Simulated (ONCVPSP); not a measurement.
# An ONCV potential for Tl, from input to tests

Aim: build the potential from the settings below, then test how well it stands in for the atom: other configurations, scattering, ghost states and the plane-wave cutoff that it needs.

Program: ONCVPSP 4.0.1. Reference atom: LDA (Perdew-Wang 92), scalar-relativistic, spherical and spin-unpolarised. All values are calculated.

15 further runs of the same task are left out: 13 that didn't finish, 2 set aside as unsound or not needed.

**1. Starting point**

The settings as typed:

```json
{
  "element": "thallium (Tl, Z = 81)",
  "type": "optimised norm-conserving Vanderbilt (ONCV)",
  "frozen core": "[Kr] 4d10 4f14",
  "valence charge": "21",
  "reference configuration": "5s2 5p6 5d10 6s2 6p1",
  "partial waves": "5s+6s: rc 1.55 bohr, ncon 4, nbas 7, qcut 9.8 1/bohr, 2 projectors; 5p+6p: rc 1.60 bohr, ncon 4, nbas 8, qcut 10.5 1/bohr, 2 projectors; 5d: rc 1.40 bohr, ncon 4, nbas 8, qcut 6.1 1/bohr, 2 projectors, debl 3.9 Ha; f scattering state at 0.23 Ha: rc 1.35 bohr, ncon 4, nbas 9, qcut 7.7 1/bohr, local",
  "local potential": "the f channel",
  "core correction": "Teter function fitted to the true core (icmod 2), fcfact 0.55"
}
```

The outer shells as boxes (Hund's rule for the drawing; the calculation is spin-unpolarised):

```
[Kr] core
4d [↑↓][↑↓][↑↓][↑↓][↑↓]
4f [↑↓][↑↓][↑↓][↑↓][↑↓][↑↓][↑↓]
5s [↑↓]
5p [↑↓][↑↓][↑↓]
5d [↑↓][↑↓][↑↓][↑↓][↑↓]
6s [↑↓]
6p [↑ ][  ][  ]
```

**2. Generation**

File Tl.dat:

```
# ATOM AND REFERENCE CONFIGURATION
# atsym  z   nc   nv     iexc    psfile
  Tl 81.00   10    5  -001012      upf
#
#   n    l    f
    1    0    2.00
    2    0    2.00
    2    1    6.00
    3    0    2.00
    3    1    6.00
    3    2   10.00
    4    0    2.00
    4    1    6.00
    4    2   10.00
    4    3   14.00
    5    0    2.00
    5    1    6.00
    5    2   10.00
    6    0    2.00
    6    1    1.00
#
# PSEUDOPOTENTIAL AND OPTIMIZATION
# lmax
    3
#
#   l,   rc,      ep,       ncon, nbas, qcut
    0    1.55    0.00    4    7    9.80
    1    1.60    0.00    4    8   10.50
    2    1.40    0.00    4    8    6.10
    3    1.35    0.23    4    9    7.70
#
# LOCAL POTENTIAL
# lloc, lpopt,  rc(5),   dvloc0
    3    5    1.35    0.00
#
# VANDERBILT-KLEINMAN-BYLANDER PROJECTORs
# l, nproj, debl
    0    2    2.20
    1    2    1.10
    2    2    3.90
    3    0    2.40
#
# MODEL CORE CHARGE
# icmod, fcfact, rcfact
    2    0.55    0.65
#
# LOG DERIVATIVE ANALYSIS
# epsh1, epsh2, depsh
   -6.00    5.00    0.04
#
# OUTPUT GRID
# rlmax, drl
    6.00    0.01
#
# TEST CONFIGURATIONS
# ncnf
    4
# nvcnf
#   n    l    f
    5
    5    0    2.00
    5    1    6.00
    5    2   10.00
    6    0    2.00
    6    1    0.00
#
    5
    5    0    2.00
    5    1    6.00
    5    2   10.00
    6    0    1.00
    6    1    0.00
#
    5
    5    0    2.00
    5    1    6.00
    5    2   10.00
    6    0    0.00
    6    1    0.00
#
    5
    5    0    2.00
    5    1    6.00
    5    2   10.00
    6    0    1.00
    6    1    2.00
#
```

Launch:

```console
$ oncvpsp.x < Tl.dat > Tl.out
```

The output, Tl.out (without the consistency checks and plot data):

```text
ONCVPSP  (Optimized Norm-Conservinng Vanderbilt PSeudopotential)
scalar-relativistic version 4.0.1

#   n    l    f        energy (Ha)
    1    0    2.00    -3.1446741E+03
    2    0    2.00    -5.5994934E+02
    2    1    6.00    -4.8171799E+02
    3    0    2.00    -1.3364188E+02
    3    1    6.00    -1.1113319E+02
    3    2   10.00    -8.7795729E+01
    4    0    2.00    -2.9800390E+01
    4    1    6.00    -2.2421504E+01
    4    2   10.00    -1.3777175E+01
    4    3   14.00    -4.2042970E+00
    5    0    2.00    -4.8252277E+00
    5    1    6.00    -2.8025328E+00
    5    2   10.00    -5.7415687E-01
    6    0    2.00    -3.6123179E-01
    6    1    1.00    -9.4660486E-02

Reference configufation results
  iterations    24
  all-electron total energy (Ha)   -2.02349716D+04

Begin loop to  construct optimized pseudo wave functions
and semi-local pseudopoentials for all angular momenta

Calculating optimized projector #   1

 for l=   0

    Fraction of norm inside rc  0.979295
    Optimizing pswf for qcut=   9.81 a_B^-1,  ecut=  48.08 Ha
    Residual kinetic energy error=  1.73D-07 Ha

    Energy error per electron        Cutoff
         Ha          eV             Ha
         0.01000     0.27211       23.62
         0.00100     0.02721       30.39
         0.00010     0.00272       35.93
         0.00001     0.00027       40.47

Calculating optimized projector #   2

 for l=   0

    Fraction of norm inside rc  0.115268
    Optimizing pswf for qcut=   9.81 a_B^-1,  ecut=  48.08 Ha
    Residual kinetic energy error=  1.68D-07 Ha

    Energy error per electron        Cutoff
         Ha          eV             Ha
         0.01000     0.27211       21.38
         0.00100     0.02721       29.62
         0.00010     0.00272       36.05
         0.00001     0.00027       41.10

Calculating optimized projector #   1

 for l=   1

    Fraction of norm inside rc  0.943808
    Optimizing pswf for qcut=  10.51 a_B^-1,  ecut=  55.24 Ha
    Residual kinetic energy error=  2.72D-08 Ha

    Energy error per electron        Cutoff
         Ha          eV             Ha
         0.01000     0.27211       13.66
         0.00100     0.02721       29.26
         0.00010     0.00272       36.88
         0.00001     0.00027       42.55

Calculating optimized projector #   2

 for l=   1

    Fraction of norm inside rc  0.031799
    Optimizing pswf for qcut=  10.51 a_B^-1,  ecut=  55.24 Ha
    Residual kinetic energy error=  7.14D-09 Ha

    Energy error per electron        Cutoff
         Ha          eV             Ha
         0.01000     0.27211        9.69
         0.00100     0.02721       16.42
         0.00010     0.00272       32.96
         0.00001     0.00027       40.60

   Wellstate for l =  2  n =  7
     eigenvalue =   3.3258
     asymptotic potential =   3.8258
     half-point radius =  2.9321

Calculating optimized projector #   1

 for l=   2

    Fraction of norm inside rc  0.580645
    Optimizing pswf for qcut=   6.11 a_B^-1,  ecut=  18.69 Ha
    Residual kinetic energy error=  6.41D-03 Ha

    Energy error per electron        Cutoff
         Ha          eV             Ha
         0.01000     0.27211       17.72
         0.00100     0.02721       34.66
         0.00010     0.00272      105.19
         0.00001     0.00027      122.49

Calculating optimized projector #   2

 for l=   2

    Fraction of norm inside rc  0.076523
    Optimizing pswf for qcut=   6.11 a_B^-1,  ecut=  18.69 Ha
    Residual kinetic energy error=  9.25D-03 Ha

    Energy error per electron        Cutoff
         Ha          eV             Ha
         0.01000     0.27211       18.50
         0.00100     0.02721       23.94
         0.00010     0.00272       44.64
         0.00001     0.00027      104.48

   Wellstate for l =  3  n =  5
     eigenvalue =   0.2300
     asymptotic potential =   0.7300
     half-point radius = 11.6992

Calculating optimized projector #   1

 for l=   3

    Fraction of norm inside rc  0.000486
    Optimizing pswf for qcut=   7.70 a_B^-1,  ecut=  29.63 Ha
    Residual kinetic energy error=  5.19D-06 Ha

    Energy error per electron        Cutoff
         Ha          eV             Ha
         0.01000     0.27211        1.00
         0.00100     0.02721        5.23
         0.00010     0.00272       15.22
         0.00001     0.00027       26.45

Construct Vanderbilt / Kleinmman-Bylander projectors

B matrix Hermiticity error, ll=   0
   1   2    9.8140E-04

  Orthonormal projector coefficients  2.3978E+01 -5.4187E+00

B matrix Hermiticity error, ll=   1
   1   2    3.1727E-04

  Orthonormal projector coefficients  9.6694E+00 -3.4781E+00

B matrix Hermiticity error, ll=   2
   1   2   -6.2904E-04

  Orthonormal projector coefficients  4.5616E+00 -1.7191E+00

Model core correction analysis
  based on d2Exc/dn_idn_j

d2excae - all-electron derivatives

   -2.738496D-02   -2.407841D-02   -1.434738D-02   -2.145299D-03
   -8.301607D-04
   -2.407844D-02   -2.354930D-02   -1.678654D-02   -3.124778D-03
   -1.003374D-03
   -1.434744D-02   -1.678657D-02   -1.739896D-02   -8.828164D-03
   -3.533326D-03
   -2.145303D-03   -3.124735D-03   -8.827659D-03   -2.090772D-02
   -1.608875D-02
   -8.301697D-04   -1.003374D-03   -3.532902D-03   -1.608386D-02
   -2.448665D-02

d2excps - pseudofunction derivatives with no core correction

   -4.687092D-02   -3.582401D-02   -1.826902D-02   -4.001480D-03
   -1.417490D-03
   -3.582495D-02   -3.160493D-02   -2.012049D-02   -4.185665D-03
   -1.386838D-03
   -1.826939D-02   -2.012063D-02   -1.942042D-02   -9.128217D-03
   -3.663305D-03
   -4.001769D-03   -4.185664D-03   -9.127714D-03   -2.110273D-02
   -1.614606D-02
   -1.417573D-03   -1.386855D-03   -3.662882D-03   -1.614117D-02
   -2.450680D-02

rms 2nd derivative error    5.614267E-03

amplitude prefactor, scale prefactor
   15.0122    1.1228

d2excps - pseudofunction derivatives with core correction

   -2.581730D-02   -2.337648D-02   -1.447288D-02   -2.128515D-03
   -8.134533D-04
   -2.337647D-02   -2.343486D-02   -1.731342D-02   -3.152242D-03
   -1.007755D-03
   -1.447290D-02   -1.731344D-02   -1.827937D-02   -8.856155D-03
   -3.543961D-03
   -2.128513D-03   -3.152197D-03   -8.855650D-03   -2.092434D-02
   -1.609300D-02
   -8.134592D-04   -1.007754D-03   -3.543537D-03   -1.608811D-02
   -2.448842D-02

rms 2nd derivative error    4.392137E-04

Pseudoatom total energy -174.795999

Diagnostic tests using Vanderbilt-Kleinman-Bylander pseudopotentials
  1 or more projectors used as specified by nproj input data

   l    rcore       rmatch      e in        delta e   norm test  slope test

   0   1.5548443   1.6020527  -4.8252277   0.0000004   1.0008306   1.0007995
   0   1.5548443   1.6020527  -0.3612318   0.0000041   1.0000217   1.0000168

   1   1.6020527   1.6506945  -2.8025328  -0.0000053   1.0003334   1.0003301
   1   1.6020527   1.6506945  -0.0946605   0.0000044   1.0000505   1.0000458

   2   1.4044983   1.4471420  -0.5741569  -0.0000063   1.0001650   1.0001798
   2   1.4044983   1.4471420   3.3258431   0.0000357   1.0004375   1.0004375

   3   1.3549814   1.3961216   0.2300000   0.0000319   1.0000034   1.0000034

 Testing for bound ghosts
   n   l    E NL Schr. Eq   E Basis Diag.   E Cutoff

       0                       -5.504434     79.21  WARNING - GHOST(-)
   1   0       -4.825227       -4.810085     79.21
   2   0       -0.361228       -0.330788     79.21

   2   1       -2.802538       -2.799679    118.75
   3   1       -0.094656        0.010948    118.75

   3   2       -0.574163       -0.570915    174.53

 Testing for highly-localized positive-energy ghosts
       l    <radius>/rc     E Basis Diag.   E Cutoff

       1        0.886600        6.537115    118.75  WARNING - GHOST(+)

Test configuration 0

   n   l     f        eae           eps        diff
   1   0  2.0000-3144.67412302
   2   0  2.0000 -559.94933501
   2   1  6.0000 -481.71799497
   3   0  2.0000 -133.64187772
   3   1  6.0000 -111.13319410
   3   2 10.0000  -87.79572868
   4   0  2.0000  -29.80039005
   4   1  6.0000  -22.42150420
   4   2 10.0000  -13.77717454
   4   3 14.0000   -4.20429703
   5   0  2.0000   -4.82522772   -4.82522735    3.71D-07
   5   1  6.0000   -2.80253276   -2.80253810   -5.34D-06
   5   2 10.0000   -0.57415687   -0.57416314   -6.27D-06
   6   0  2.0000   -0.36123179   -0.36122766    4.13D-06
   6   1  1.0000   -0.09466049   -0.09465605    4.43D-06

    Total energies and differences
      AE_ref= -2.02349716D+04  AE_tst= -2.02349716D+04  dif=  0.00D+00
      PS_ref= -1.74795999D+02  PS_tst= -1.74795999D+02  dif=  8.53D-14
      PSP excitation error= -8.53D-14

Test configuration 1

   n   l     f        eae           eps        diff
   1   0  2.0000-3144.94619274
   2   0  2.0000 -560.22039852
   2   1  6.0000 -481.98914848
   3   0  2.0000 -133.91286657
   3   1  6.0000 -111.40419447
   3   2 10.0000  -88.06666157
   4   0  2.0000  -30.07137989
   4   1  6.0000  -22.69249579
   4   2 10.0000  -14.04814598
   4   3 14.0000   -4.47526766
   5   0  2.0000   -5.09633845   -5.09659398   -2.56D-04
   5   1  6.0000   -3.07393463   -3.07405981   -1.25D-04
   5   2 10.0000   -0.84449963   -0.84450485   -5.22D-06
   6   0  2.0000   -0.61322692   -0.61322953   -2.61D-06

    Total energies and differences
      AE_ref= -2.02349716D+04  AE_tst= -2.02347731D+04  dif=  1.99D-01
      PS_ref= -1.74795999D+02  PS_tst= -1.74597338D+02  dif=  1.99D-01
      PSP excitation error= -8.83D-05

Test configuration 2

   n   l     f        eae           eps        diff
   1   0  2.0000-3145.34151597
   2   0  2.0000 -560.61237150
   2   1  6.0000 -482.38121009
   3   0  2.0000 -134.30511489
   3   1  6.0000 -111.79644447
   3   2 10.0000  -88.45867327
   4   0  2.0000  -30.46372854
   4   1  6.0000  -23.08480605
   4   2 10.0000  -14.44033488
   4   3 14.0000   -4.86739138
   5   0  2.0000   -5.48787255   -5.49004433   -2.17D-03
   5   1  6.0000   -3.46530484   -3.46615866   -8.54D-04
   5   2 10.0000   -1.22815275   -1.22808788    6.49D-05
   6   0  1.0000   -0.94885854   -0.94904509   -1.87D-04

    Total energies and differences
      AE_ref= -2.02349716D+04  AE_tst= -2.02339942D+04  dif=  9.77D-01
      PS_ref= -1.74795999D+02  PS_tst= -1.73818091D+02  dif=  9.78D-01
      PSP excitation error= -4.41D-04

Test configuration 3

psatom: WARNING lschvkbb convergence error n,l,iter=   3   1   4
ea(ii),et,emin,emax -1.023317E-01 -1.125649E-01 -1.125649E-01 -1.125649E-01
run_config: WARNING for fully non-local PS atom, stg. 1
 WARNING no output for configuration 4

Test configuration 4

   n   l     f        eae           eps        diff
   1   0  2.0000-3144.74589854
   2   0  2.0000 -560.01980545
   2   1  6.0000 -481.78841028
   3   0  2.0000 -133.71286397
   3   1  6.0000 -111.20416748
   3   2 10.0000  -87.86657287
   4   0  2.0000  -29.87161843
   4   1  6.0000  -22.49271919
   4   2 10.0000  -13.84833856
   4   3 14.0000   -4.27546117
   5   0  2.0000   -4.89638217   -4.89746301   -1.08D-03
   5   1  6.0000   -2.87359653   -2.87394008   -3.44D-04
   5   2 10.0000   -0.64112659   -0.64103857    8.80D-05
   6   0  1.0000   -0.40737030   -0.40744483   -7.45D-05
   6   1  2.0000   -0.12401693   -0.12401742   -4.92D-07

    Total energies and differences
      AE_ref= -2.02349716D+04  AE_tst= -2.02346966D+04  dif=  2.75D-01
      PS_ref= -1.74795999D+02  PS_tst= -1.74520825D+02  dif=  2.75D-01
      PSP excitation error= -9.51D-05
```

It took 3.6 s on 1 thread of Intel Xeon 6975P-C, shared host.

All-electron and pseudo partial waves u(r) = r·R(r), from the program's wave files:

| r (bohr) | 5s AE | 5s PS |
| --- | --- | --- |
| 0.080 | 0.0497 | 0.1072 |
| 0.160 | 0.3827 | 0.2261 |
| 0.240 | -0.4132 | 0.3621 |
| 0.320 | -0.7231 | 0.5138 |
| 0.400 | -0.4123 | 0.6742 |
| 0.480 | 0.1418 | 0.8318 |
| 0.560 | 0.6598 | 0.9723 |
| 0.640 | 1.0254 | 1.0814 |
| 0.720 | 1.2253 | 1.1488 |
| 0.800 | 1.2882 | 1.1695 |
| 0.880 | 1.2547 | 1.1446 |
| 0.960 | 1.1621 | 1.0807 |
| 1.040 | 1.0389 | 0.9878 |
| 1.120 | 0.9052 | 0.8774 |
| 1.200 | 0.7735 | 0.7606 |
| 1.280 | 0.6511 | 0.6461 |
| 1.360 | 0.5418 | 0.5402 |
| 1.440 | 0.4466 | 0.4461 |
| 1.520 | 0.3654 | 0.3651 |
| 1.600 | 0.2971 | 0.2969 |
| 1.680 | 0.2403 | 0.2401 |
| 1.760 | 0.1936 | 0.1935 |
| 1.840 | 0.1554 | 0.1553 |
| 1.920 | 0.1244 | 0.1243 |
| 2.000 | 0.0993 | 0.0992 |
| 2.080 | 0.0791 | 0.0790 |

Densities times 4π (e/bohr³); a dash where the program caps the true core:

| r (bohr) | pseudo valence | true core | model core |
| --- | --- | --- | --- |
| 0.080 | 4.318 | – | 365 |
| 0.240 | 8.564 | – | 289 |
| 0.400 | 15.74 | – | 179.3 |
| 0.560 | 22.45 | 147.1 | 84.91 |
| 0.720 | 24.85 | 31.83 | 29.24 |
| 0.880 | 22.18 | 7.037 | 6.632 |
| 1.040 | 16.34 | 1.687 | 0.7711 |
| 1.200 | 10.47 | 0.4386 | 0.01303 |
| 1.360 | 6.385 | 0.1214 | 0.007324 |
| 1.520 | 3.903 | 0.03525 | 0.003042 |
| 1.680 | 2.45 | 0.0106 | 3.507e-06 |
| 1.840 | 1.589 | 0.003281 | 0.0003576 |
| 2.000 | 1.064 | 0.001038 | 6.273e-05 |

**3. The configuration tests of the same run**

1 test gave no usable energy difference (5s2 5p6 5d10 6s0 6p0).

Excitation and ionisation energies from 5s2 5p6 5d10 6s2 6p1, with the error of the potential.

```tsv
valence configuration	charge	ΔE all-electron (eV)	error AE − PS (meV)
5s2 5p6 5d10 6s2 6p0	+1	5.403	-2.4
5s2 5p6 5d10 6s1 6p0	+2	26.598	-12
5s2 5p6 5d10 6s1 6p2	0	7.485	-2.6
```

**4. Does it scatter like the atom?**

Taken from the files of the generation run. The phase is arctan(r·R′/R) of the radial function R, unwrapped, with energies in Ha. A pole is an energy at which the radial function vanishes at the test radius. The pseudo phase is shifted by a multiple of π to meet the all-electron one at the reference energy. Levels narrower than the energy grid can be missing from the poles. The last column is the largest difference on the grid between −0.5 and +0.5 Ha.

| channel | radius (bohr) | reference (Ha) | poles AE | poles PS | window around the reference with phases within 0.05 rad (Ha) | largest difference near zero (rad) |
| --- | --- | --- | --- | --- | --- | --- |
| s | 1.57 | -0.36 | -4.55 | -5.59, -4.55 | above -5.5 | 0.002 |
| p | 1.62 | -0.09 | -2.31 | -2.31 | the whole range | 0.000 |
| d | 1.42 | -0.57 | 1.76 | 1.76 | the whole range | 0.000 |
| f | 1.37 | 0.23 | -4.16 | none | above -3.6 | 0.002 |

Phases (rad) along the scan:

| E (Ha) | f AE | f PS | p AE | p PS |
| --- | --- | --- | --- | --- |
| -5.96 | 1.310 | -1.813 | 1.289 | 1.289 |
| -5.40 | 1.288 | -1.825 | 1.252 | 1.252 |
| -4.84 | 1.247 | -1.840 | 1.193 | 1.192 |
| -4.28 | 0.186 | -1.857 | 1.077 | 1.076 |
| -3.72 | -1.822 | -1.878 | 0.721 | 0.720 |
| -3.16 | -1.877 | -1.904 | -0.791 | -0.792 |
| -2.60 | -1.919 | -1.935 | -1.460 | -1.460 |
| -2.04 | -1.965 | -1.976 | -1.638 | -1.638 |
| -1.48 | -2.023 | -2.031 | -1.735 | -1.736 |
| -0.92 | -2.104 | -2.108 | -1.817 | -1.817 |
| -0.36 | -2.223 | -2.225 | -1.908 | -1.908 |
| 0.20 | -2.415 | -2.415 | -2.034 | -2.034 |
| 0.76 | -2.742 | -2.745 | -2.246 | -2.246 |
| 1.32 | -3.249 | -3.266 | -2.667 | -2.672 |
| 1.88 | -3.769 | -3.798 | -3.384 | -3.402 |
| 2.44 | -4.114 | -4.144 | -3.962 | -3.983 |
| 3.00 | -4.317 | -4.344 | -4.250 | -4.270 |
| 3.56 | -4.443 | -4.467 | -4.400 | -4.421 |
| 4.12 | -4.529 | -4.551 | -4.490 | -4.515 |
| 4.68 | -4.592 | -4.613 | -4.551 | -4.582 |

**5. Convergence and ghost test**

Read off the output, the cutoffs (Ha) at which the residual kinetic energy of the hardest occupied pseudo-wave falls to 1 and 0.1 mHa per electron: 35 Ha and 105 Ha.

The program's own ghost test: GHOST(-) flagged for s at -149.8 eV; GHOST(+) flagged for p at 177.9 eV.

Cutoff (Ha) at which the first wave of each channel reaches a given error (Ha per electron):

| error | s | p | d | f |
| --- | --- | --- | --- | --- |
| 1.0e-02 | 23.6 | 13.7 | 17.7 | 1.0 |
| 3.2e-03 | 27.2 | 23.6 | 20.5 | 2.3 |
| 1.0e-03 | 30.4 | 29.3 | 34.7 | 5.2 |
| 3.2e-04 | 33.3 | 33.4 | 66.6 | 9.7 |
| 1.0e-04 | 35.9 | 36.9 | 105.2 | 15.2 |
| 3.2e-05 | 38.1 | 40.0 | 115.2 | 21.0 |
| 1.0e-05 | 40.5 | 42.5 | 122.5 | 26.4 |

**6. What came out**

| quantity | value |
| --- | --- |
| cutoffs for 1 and 0.1 mHa per electron, occupied waves | 35 Ha and 105 Ha |
| bound ghosts | s at -149.78 eV |
| GHOST(+) flags | p at 178 eV |
| largest test error (AE − PS) | -12 meV, for 5s2 5p6 5d10 6s1 6p0 (1 test unsolved) |
| largest phase difference near zero energy, channels read | 0.002 rad |
| rms error of d²Exc/dn², without and with the model core | 5.61 and 0.44 mHa |

What this shows: A bound ghost (s) makes it unfit for use: electrons can fall into a state that the atom doesn't have. By total energies transferability is good where solved: the largest error is 12 meV on 26.6 eV, for 5s2 5p6 5d10 6s1 6p0. Atomic tests can pass in spite of a ghost, since they solve only for the levels asked. Of the tests 1 gave no usable energy difference, which is a warning in itself. By its cutoff, 35 Ha for the looser tolerance, it is of middling hardness. The tighter tolerance needs 105 Ha, and converged work needs a cutoff nearer that. Near zero energy the phases of the channels with partial waves agree within 0.002 rad. The pseudo curves have a pole with no partner nearby in the atom's: s at -5.59 Ha. The program also flags highly localised states, GHOST(+) (p). Note that the frozen 4f shell (-114 eV) lies hardly deeper, if at all, than the valence 5s shell (-131 eV). These are tests on the free atom; a crystal test is still owed.
